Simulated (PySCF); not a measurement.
# C₆H₇F₃: runs on many settings, part 2 of 2

PySCF 2.14.0. Atoms count from 0.

**5. Nuclear shieldings: LDA/pcSseg-1**

The job: settings as JSON, then the geometry in Å.

```
{"job": {"kind": "nmr", "xc": "LDA", "basis": "pcSseg-1", "pop": false, "grid": 4}, "charge": 0, "multiplicity": 1}
C     -0.017675    -1.069563     1.773745
C     -0.251431    -0.268840     0.733525
C     -1.494504    -0.397794    -0.011816
C     -1.928898     0.296559    -1.057980
F     -1.245493     1.287268    -1.656545
C      0.769521     0.755541     0.312620
C      1.563916     0.262947    -0.890747
F      2.480919     1.187959    -1.264728
F      2.269364    -0.853345    -0.574699
H      0.892152    -1.004097     2.343899
H     -0.726459    -1.818643     2.082030
H     -2.164550    -1.166118     0.345999
H     -2.881246     0.135374    -1.541152
H      0.302738     1.701685     0.039341
H      1.476707     0.933492     1.124630
H      0.947341     0.026521    -1.769531
```

With the program's defaults for keys left out, this is: GIAO LDA/pcSseg-1 NMR shielding, non-relativistic, gas phase.

The program printed:

```text
coarse grid: 14120 points
cycle   1  E = -528.0523964676  dE =  1.037e+00  |g| = 8.332e-01  |ddm| = 3.675e+00
cycle   2  E = -527.7183815702  dE =  3.340e-01  |g| = 1.513e+00  |ddm| = 1.769e+00
cycle   3  E = -528.1535635201  dE = -4.352e-01  |g| = 3.373e-01  |ddm| = 1.373e+00
cycle   4  E = -528.1848094039  dE = -3.125e-02  |g| = 1.124e-01  |ddm| = 4.391e-01
cycle   5  E = -528.1875326311  dE = -2.723e-03  |g| = 4.496e-02  |ddm| = 1.207e-01
cycle   6  E = -528.1879793300  dE = -4.467e-04  |g| = 8.398e-03  |ddm| = 3.682e-02
cycle   7  E = -528.1879892760  dE = -9.946e-06  |g| = 4.989e-03  |ddm| = 9.272e-03
cycle   8  E = -528.1879952112  dE = -5.935e-06  |g| = 1.284e-03  |ddm| = 5.179e-03
final grid: 368112 points
cycle   9  E = -528.2562586378  dE = -6.286e-05  |g| = 7.406e-03  |ddm| = 3.996e-02
cycle  10  E = -528.2562206887  dE =  3.795e-05  |g| = 1.539e-02  |ddm| = 1.842e-02
cycle  11  E = -528.2562691664  dE = -4.848e-05  |g| = 2.360e-03  |ddm| = 1.372e-02
cycle  12  E = -528.2562704345  dE = -1.268e-06  |g| = 5.471e-04  |ddm| = 2.238e-03
cycle  13  E = -528.2562704844  dE = -4.992e-08  |g| = 2.569e-04  |ddm| = 6.295e-04
cycle  14  E = -528.2562704971  dE = -1.271e-08  |g| = 1.200e-04  |ddm| = 3.001e-04
cycle  15  E = -528.2562705012  dE = -4.135e-09  |g| = 1.899e-05  |ddm| = 1.263e-04
cycle  16  E = -528.2562705013  dE = -7.708e-11  |g| = 7.089e-06  |ddm| = 2.296e-05
converged SCF energy = -528.2562705013

GIAO shielding tensors (ppm)
atom      isotropic    diamagn.    paramagn.     s11        s22        s33       span
  0 C       49.597     252.594    -202.997    -45.261     58.204    135.848    181.109
  1 C       34.437     259.877    -225.440    -77.504     24.714    156.099    233.604
  2 C       59.310     256.966    -197.656    -41.657     88.897    130.692    172.349
  3 C       20.051     246.621    -226.570    -54.383     49.726     64.809    119.192
  4 F      270.777     478.069    -207.291    161.292    213.319    437.722    276.430
  5 C      133.534     250.500    -116.966    116.878    133.348    150.376     33.499
  6 C       52.129     244.070    -191.941     31.293     54.608     70.488     39.194
  7 F      284.603     469.281    -184.678    184.913    305.684    363.211    178.299
  8 F      284.222     473.697    -189.475    193.731    292.867    366.069    172.338
  9 H       25.873      30.769      -4.896     22.523     24.963     30.134      7.610
 10 H       25.802      30.562      -4.760     23.078     25.046     29.282      6.203
 11 H       25.686      31.442      -5.756     23.974     24.799     28.285      4.311
 12 H       24.359      27.238      -2.879     20.827     25.722     26.529      5.702
 13 H       27.681      30.842      -3.162     24.644     27.786     30.612      5.968
 14 H       28.595      30.593      -1.998     25.564     28.429     31.792      6.229
 15 H       24.644      29.642      -4.997     22.441     24.023     27.469      5.029
```

Wall time 40 s (1 thread of Arm Neoverse V1, shared host); peak memory 0.83 GiB.

This run: δ C3 163.3, C1 148.9, C0 133.7, C6 131.2, H12 6.92, H15 6.63 ppm.

**6. Excited states and response: PBE0/ANO-RCC-VDZP**

The job, as its differences from that of step 5:

```diff
@@ -1,2 +1,2 @@
-{"job": {"kind": "nmr", "xc": "LDA", "basis": "pcSseg-1", "pop": false, "grid": 4}, "charge": 0, "multiplicity": 1}
+{"job": {"kind": "uv", "xc": "PBE0", "basis": "ANO-RCC-VDZP", "nstates": 25, "ntriplets": 2, "tda": false, "scf": {"damp": 0.3, "aux": "def2-qzvpp-jkfit"}}, "charge": 0, "multiplicity": 1}
 C     -0.017675    -1.069563     1.773745
```

Method: TDDFT PBE0/ANO-RCC-VDZP, vertical, gas phase, core orbitals frozen in the response.

The program printed:

```text
damping 0.30 in the first 6 cycles
final grid: 139664 points
cycle   1  E = -531.8189992803  dE =  1.297e+00  |g| = 7.883e-01  |ddm| = 5.472e+00
cycle   2  E = -531.8734396689  dE = -5.444e-02  |g| = 5.799e-01  |ddm| = 9.952e-01
cycle   3  E = -531.8922443911  dE = -1.880e-02  |g| = 4.693e-01  |ddm| = 8.514e-01
cycle   4  E = -531.9005609171  dE = -8.317e-03  |g| = 4.139e-01  |ddm| = 7.883e-01
cycle   5  E = -531.9046719220  dE = -4.111e-03  |g| = 3.778e-01  |ddm| = 7.643e-01
cycle   6  E = -531.8219106197  dE =  8.276e-02  |g| = 6.795e-01  |ddm| = 1.081e+00
cycle   7  E = -531.5709286194  dE =  2.510e-01  |g| = 1.174e+00  |ddm| = 1.895e+00
cycle   8  E = -531.9392083202  dE = -3.683e-01  |g| = 6.330e-02  |ddm| = 1.267e+00
cycle   9  E = -531.9395093529  dE = -3.010e-04  |g| = 5.284e-02  |ddm| = 9.745e-02
cycle  10  E = -531.9401171270  dE = -6.078e-04  |g| = 6.328e-03  |ddm| = 4.844e-02
cycle  11  E = -531.9401257772  dE = -8.650e-06  |g| = 2.632e-03  |ddm| = 7.795e-03
cycle  12  E = -531.9401274108  dE = -1.634e-06  |g| = 8.188e-04  |ddm| = 3.201e-03
cycle  13  E = -531.9401275673  dE = -1.565e-07  |g| = 2.818e-04  |ddm| = 9.550e-04
cycle  14  E = -531.9401275864  dE = -1.911e-08  |g| = 7.353e-05  |ddm| = 3.759e-04
cycle  15  E = -531.9401275876  dE = -1.182e-09  |g| = 2.244e-05  |ddm| = 7.842e-05
cycle  16  E = -531.9401275877  dE = -8.947e-11  |g| = 9.247e-06  |ddm| = 2.396e-05
converged SCF energy = -531.9401275877

Static polarisability (au): isotropic 69.140, principal 45.225 67.483 94.712

Singlet excitations
state   eV       nm        f      main configurations
  1   5.9158    209.6   0.52781   H->L 0.96
  2   6.1263    202.4   0.00476   H->L+1 0.98
  3   6.8994    179.7   0.02211   H->L+2 0.96
  4   7.0371    176.2   0.00727   H-1->L 0.72, H->L+3 0.15
  5   7.3332    169.1   0.01143   H->L+3 0.76, H-1->L 0.11, H-2->L 0.09
  6   7.5592    164.0   0.00870   H-2->L 0.43, H-3->L 0.25, H->L+4 0.17
  7   7.6787    161.5   0.01296   H->L+4 0.69, H->L+5 0.14, H-3->L 0.11
  8   7.7613    159.7   0.00607   H-3->L 0.57, H-2->L 0.17, H->L+5 0.15
  9   8.0096    154.8   0.01145   H-4->L 0.67, H->L+5 0.18
 10   8.2103    151.0   0.00312   H->L+6 0.74
 11   8.3791    148.0   0.01919   H-1->L+1 0.85
 12   8.5580    144.9   0.02907   H->L+5 0.27, H-2->L 0.18, H->L+6 0.16
 13   8.7481    141.7   0.00131   H-5->L 0.45, H-6->L 0.30
 14   8.8230    140.5   0.00137   H->L+7 0.84, H->L+8 0.09
 15   9.0166    137.5   0.00232   H->L+8 0.71, H->L+7 0.11
 16   9.1507    135.5   0.00621   H-1->L+2 0.80
 17   9.2201    134.5   0.02865   H-2->L+1 0.60, H-1->L+3 0.18
 18   9.2493    134.0   0.00372   H-6->L 0.44, H-5->L 0.33
 19   9.3107    133.2   0.00259   H->L+9 0.81
 20   9.4767    130.8   0.03146   H-1->L+3 0.31, H-9->L 0.24, H-8->L 0.16
 21   9.4913    130.6   0.05952   H-1->L+3 0.35, H-9->L 0.20, H-8->L 0.13
 22   9.6090    129.0   0.00694   H-3->L+1 0.82
 23   9.6904    127.9   0.00337   H-7->L 0.73, H-6->L 0.14
 24   9.7510    127.2   0.02236   H-1->L+4 0.58, H-2->L+2 0.28
 25   9.9247    124.9   0.03824   H-2->L+2 0.54, H-1->L+4 0.29

Triplet excitations (Tamm-Dancoff, eV): 3.1787 5.1378
```

Wall time 57 s (1 thread of Arm Neoverse V1, shared host); peak memory 0.9 GiB.

This run: HOMO -6.98 eV, LUMO -1.01 eV; lowest singlet 5.92 eV.

**7. Side by side: NMR shifts**

Shifts (ppm) of some atoms, chosen among heavy atoms and hydrogens apart, means over like atoms, with basis size and wall time:

```
           run     C3     C1     C6   H12   H15      F4      F7  functions  time
 PBE0/pcSseg-1  157.2  143.4  121.6  6.80  6.25  -125.8  -135.7        188  26 s
wB97X/def2-SVP  147.8  136.1  116.2  6.43  6.00   -99.9  -106.6        161  25 s
  LDA/pcSseg-1  163.3  148.9  131.2  6.92  6.63  -138.5  -152.1        188  40 s
```

**8. Comparing the runs: electronic excitations**

Excitations and ground-state properties, with basis size and wall time:

```
              run  lowest singlet (eV)  brightest (eV)      f  gap (eV)  α (Å³)  μ (D)  functions  time
   PBE0/def2-SVPD                 5.76            5.76  0.531      5.89   11.45   3.15        245  46 s
PBE0/ANO-RCC-VDZP                 5.92            5.92  0.528      5.97   10.25   3.32        161  57 s
```

**9. Outcome**

What follows sums up all 2 parts.

```
                                                                 quantity                                        value
                                   13C shifts against TMS (PBE0/pcSseg-1)  157.2, 143.4, 130.0, 121.6, 119.5, 45.4 ppm
   1H shifts against TMS (PBE0/pcSseg-1, means over atoms taken as alike)       6.80, 6.25, 5.53, 5.48, 5.42, 3.04 ppm
19F shifts against CFCl3 (PBE0/pcSseg-1, means over atoms taken as alike)                           -125.8, -135.7 ppm
                                          lowest singlet (PBE0/def2-SVPD)                  5.76 eV (215 nm), f = 0.531
                                                           lowest triplet                                      3.17 eV
                           range of the shift of F7 (with its like atoms)                         -152.1 to -106.6 ppm
                                              range of the lowest singlet                              5.76 to 5.92 eV
```

Single values in the summary come from the first sound run of each kind (PBE0/pcSseg-1; PBE0/def2-SVPD), which need not be the best level. The lowest singlet, at 5.76 eV, is HOMO→LUMO 0.96 and is bright. The lowest triplet lies 2.59 eV below the lowest singlet (triplets in Tamm-Dancoff, singlets in full TDDFT). Across the 3 runs the shift of F7 (with its like atoms) moves most, between -152.1 (LDA/pcSseg-1) and -106.6 ppm (wB97X/def2-SVP). The lowest singlet runs from 5.76 eV (PBE0/def2-SVPD) to 5.92 eV (PBE0/ANO-RCC-VDZP), while the orbital gap spans 5.89 to 5.97 eV. The lowest state need not be the same one in every run. The runs solved for a few states only, so the brightest column depends on that window.
